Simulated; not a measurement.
**AcSb (PtS type): a single-point run**

Aim: a sound single-point run of AcSb (PtS type). The structure is shown as the input types it.

Program: an electronic-structure code. Level of theory: DFT PBE, scalar-relativistic, plane waves, PAW. These are calculated values, not measurements.

### Step 1. The starting structure

Symmetry: P4_2/mmc, No. 131, tetragonal system. The conventional cell has a = 5.755 Å, b = 5.755 Å, c = 6.454 Å, α = 90.00°, β = 90.00°, γ = 90.00°. Ac (site symmetry mmm) is surrounded by 4 Sb at 3.30 Å. Sb (site symmetry -4m2) is surrounded by 2 Sb at 3.23 Å and 4 Ac at 3.30 Å.

As a file:

```
Ac Sb
1.0
     5.75502    0.00000    0.00000
     0.00000    5.75502    0.00000
     0.00000    0.00000    6.45380
Ac Sb
2 2
Direct
  0.00000 0.50000 0.00000
  0.50000 0.00000 0.50000
  0.00000 0.00000 0.25000
  0.00000 0.00000 0.75000
```

### Step 2. The run

input.yaml

```yaml
crystal:
  lattice:
    - [5.7550197614, 0.0, 0.0]
    - [0.0, 5.7550197614, 0.0]
    - [0.0, 0.0, 6.4537986233]
  atoms:
    - { symbol: Ac, position: [0.0, 0.5, 0.0] }
    - { symbol: Ac, position: [0.5, 0.0, 0.5] }
    - { symbol: Sb, position: [0.0, 0.0, 0.25] }
    - { symbol: Sb, position: [0.0, 0.0, 0.75] }
basis:
  ecutwfc: 600
  ecutrho_ratio: 5
kpoints:
  mp_grid: { grid: [1, 1, 1] }
hamiltonian:
  xc: pbe
scf:
  occupations: { method: gaussian, width: 0.05 }
  max_iter: 80
output:
  forces: true
  stress: true
```

Command:

```console
> dft run input.yaml --threads 2 --pin off --max-ram 3072MiB --backend cpu --events-out ev --progress --plain --runs-dir out
```

What happens when this is run?

The run converged and reported no error. That alone doesn't make the input a sound one.

Look at the input: kpoints.mp_grid.grid is [1, 1, 1]. The zone is sampled at a single point, which suits only large cells or molecules.

Run again and compare: set kpoints.mp_grid.grid to [6, 6, 6].

The run behind this (4 atoms in its input) took 1.7 s on 2 threads of Intel Xeon Platinum 8488C (Sapphire Rapids), with a peak memory of 0.74 GiB. The host was shared, so the time is rough. The program was a development build.
